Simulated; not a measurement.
**YRh2: properties at the relaxed cell**

The task here is to estimate one member of a computed series from the others.

Program: an electronic-structure code. Level of theory: DFT PBE, scalar-relativistic, plane waves, PAW. These are calculated values, not measurements.

### The starting structure

It takes space group Fd-3m (No. 227, cubic). Conventional cell: a = 7.546 Å, b = 7.546 Å, c = 7.546 Å, α = 90.00°, β = 90.00°, γ = 90.00°. Y (site symmetry -43m) is surrounded by 12 Rh at 3.13 Å and 4 Y at 3.27 Å. Rh (site symmetry -3m) has 6 Rh at 2.67 Å as nearest neighbours.

As a file:

```
Y Rh
1.0
     0.00000    3.77314    3.77314
     3.77314    0.00000    3.77314
     3.77314    3.77314    0.00000
Y Rh
2 4
Direct
  0.00000 0.00000 0.00000
  0.25000 0.25000 0.25000
  0.62500 0.62500 0.62500
  0.12500 0.62500 0.62500
  0.62500 0.62500 0.12500
  0.62500 0.12500 0.62500
```

It is the result of an earlier relaxation at this level (volume 17.91 Å³/atom; gap on the mesh: none (metal)).

The first run:

input.yaml reads:

```yaml
crystal:
  lattice:
    - [0.0, 3.773137885, 3.773137885]
    - [3.773137885, 0.0, 3.773137885]
    - [3.773137885, 3.773137885, 0.0]
  atoms:
    - { symbol: "Y", position: [0.0, 0.0, 0.0] }
    - { symbol: "Y", position: [0.25, 0.25, 0.25] }
    - { symbol: Rh, position: [0.625, 0.625, 0.625] }
    - { symbol: Rh, position: [0.125, 0.625, 0.625] }
    - { symbol: Rh, position: [0.625, 0.625, 0.125] }
    - { symbol: Rh, position: [0.625, 0.125, 0.625] }
basis:
  ecutwfc: 420
kpoints:
  mp_grid: { grid: [8, 8, 8] }
hamiltonian:
  xc: pbesol
scf:
  occupations: { method: gaussian, width: 0.1 }
output:
  forces: true
  stress: true
  eigenvalues: true
relax:
  adjacent_minimum: "off"
  f_tol: 0.005
  max_steps: 50
  cell: { stress_tol: 0.05 }
```

Started as:

```console
> dft run input.yaml --threads 2 --pin off --max-ram 5120MiB --backend cpu --events-out ev --progress --plain --runs-dir out
```

Among the steps run: The cell under PBEsol; Relaxing with PBE+D3(BJ); The cell under LDA; The cell under r2SCAN.

One of the session's tables, all rows but one given; the rest of the session is left out.

| functional | a (Å) | b (Å) | c (Å) | volume (Å³/atom) |
| --- | --- | --- | --- | --- |
| PBE | 5.336 | 5.336 | 5.336 | 17.91 |
| PBEsol | 5.263 | 5.263 | 5.263 | 17.18 |
| PBE+D3(BJ) | 5.279 | 5.279 | 5.279 | 17.33 |
| LDA | 5.220 | 5.220 | 5.220 | 16.76 |
| r2SCAN | ? | ? | ? | ? |

Q: Estimate the row for r2SCAN from the others.

**Answer.** a (Å): 5.302; b (Å): 5.302; c (Å): 5.302; volume (Å³/atom): 17.57. In the column «a (Å)» it lies between PBE+D3(BJ) (5.279) and PBE (5.336).

The volumes rise in the order LDA, PBEsol, PBE+D3(BJ), r2SCAN, PBE, over 6.8 %. r2SCAN comes nearest to the reported cell (+0.0 %).

Wall time of the runs with 6 atoms in the input, where recorded: PBE+D3(BJ) cell relaxation, 24 s; PBE cell relaxation, 25 s; PBEsol cell relaxation, 29 s; LDA cell relaxation, 32 s; r2SCAN cell relaxation, 48 s. They ran on 2 threads of Intel Xeon Platinum 8259CL (Skylake/Cascade Lake). The times give a sense of scale, and aren't a controlled comparison. The hosts were shared, and the program was a development build.
